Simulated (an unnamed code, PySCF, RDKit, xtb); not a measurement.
**InAlNH3F: a search for the lowest isomer**

Task: start from the formula InAlNH3F (odd number of electrons), draw up candidate structures, narrow them down in stages, and characterise the one that lies lowest at 298.15 K.

Plan: many cheap relaxations first (GFN2-xTB), then density-functional screening, relaxation at r2SCAN-D4/def2-SVP, vibrations and a final energy. The numbers are computed, not measured.

6 further runs of the same task are left out: 1 that didn't finish, 5 set aside as unsound or not needed.

## (1) Candidates

All bonding patterns within simple valence rules are listed by program: one Lewis structure each, at most two rings and one unusual centre or charged pair. O–O, O–halogen and N–halogen bonds and N–N–N chains are not drawn. That gives 24 candidates.

c008 [F][Al@@H-]1[NH2+][In]1; c071 [NH][In+][AlH2-][F]; c228 [F][In][NH][AlH2]; c250 [NH][Al@H-]([F])[InH+]; c268 [NH][In@H-]([F])[AlH+]; c271 [F][In@@H-]1[NH2+][Al]1; c283 [NH2][In][AlH][F]; c321 [NH][AlH2-][In+][F]; c356 [NH2][Al]([F])[InH]; c362 [NH][Al+][InH2-][F]; c414 [NH][Al]([F])[InH2]; c547 [NH][In]([F])[AlH2]; c558 [NH2][Al][InH][F]; c580 [F][InH][N][AlH2]; c607 [NH][InH][AlH][F]; c608 [NH2][In]([F])[AlH]; c610 [NH][AlH][InH][F]; c621 [F][AlH][N][InH2]; c720 [NH][InH2-][Al+][F]; c801 [F][AlH][NH][InH]; c806 [NH2][InH][Al][F]; c869 [NH2][AlH][In][F]; c891 [F][InH][NH][AlH]; c925 [F][Al][NH][InH2].

Candidates are built by distance geometry, with a force field where one applies, in up to four conformers (letters a to d). 8 starts with atoms placed at random are added, to find patterns that the rules miss.

Q: Predict the outcome of this search (final energies at CCSD(T)/def2-SVP + MP2/def2-TZVPP - MP2/def2-SVP).

| quantity | value |
| --- | --- |
| lowest structure found | [F][Al@@H-]1[NH2+][In]1, doublet, C1 |
| next finalist | [NH2][AlH]1[F][In]1 ‡, doublet, 4.2 kcal/mol higher in G |
| share at equilibrium, among the finalists | 99.9 % |
| harmonic wavenumbers, lowest and highest (r2SCAN-D4/def2-SVP) | 64 and 3602 cm⁻¹ |
| rotational constants, same geometry | 0.2249, 0.04328, 0.03994 cm⁻¹ |
| dipole moment (PBE0/def2-TZVPD) | 3.60 D |
| HOMO energy (highest over α and β) (PBE0/def2-TZVPD) | -4.75 eV |
| LUMO energy (lowest over α and β) (PBE0/def2-TZVPD) | -2.11 eV |
| lowest excitation (TD-PBE0/def2-SVPD) | 1.16 eV (f = 0.000) |
| strongest of the states computed, same level | 3.90 eV (f = 0.196) |
| vertical ionisation energy (to the singlet cation) | 6.61 eV |
| vertical electron affinity | 0.61 eV |
| vertical quartet less doublet | +3.23 eV |

`[F][Al@@H-]1[NH2+][In]1` comes out lowest. The margin of 4.2 kcal/mol over the next finalist is beyond the usual error of the last level; it says nothing of structures that weren't ranked. r2SCAN-D4/def2-SVP, relaxed, HF/def2-SVP and MP2/def2-SVP already put its bonding pattern lowest among the structures in one piece. Spin-orbit coupling, which matters for elements this heavy, is left out. 3 minima inside the window were never screened. The stability test raises a flag; for an open shell a flag towards a general spinor solution can be the free rotation of the spin. The search is not exhaustive (a finite list of starts, one conformer a finalist), so a lower isomer can't be ruled out. Patterns outside the rules of the enumeration were met only by chance.

‡ marks the bonded skeleton alone, with all bonds drawn single: no Lewis structure was assigned that passes a check against the bond lengths.
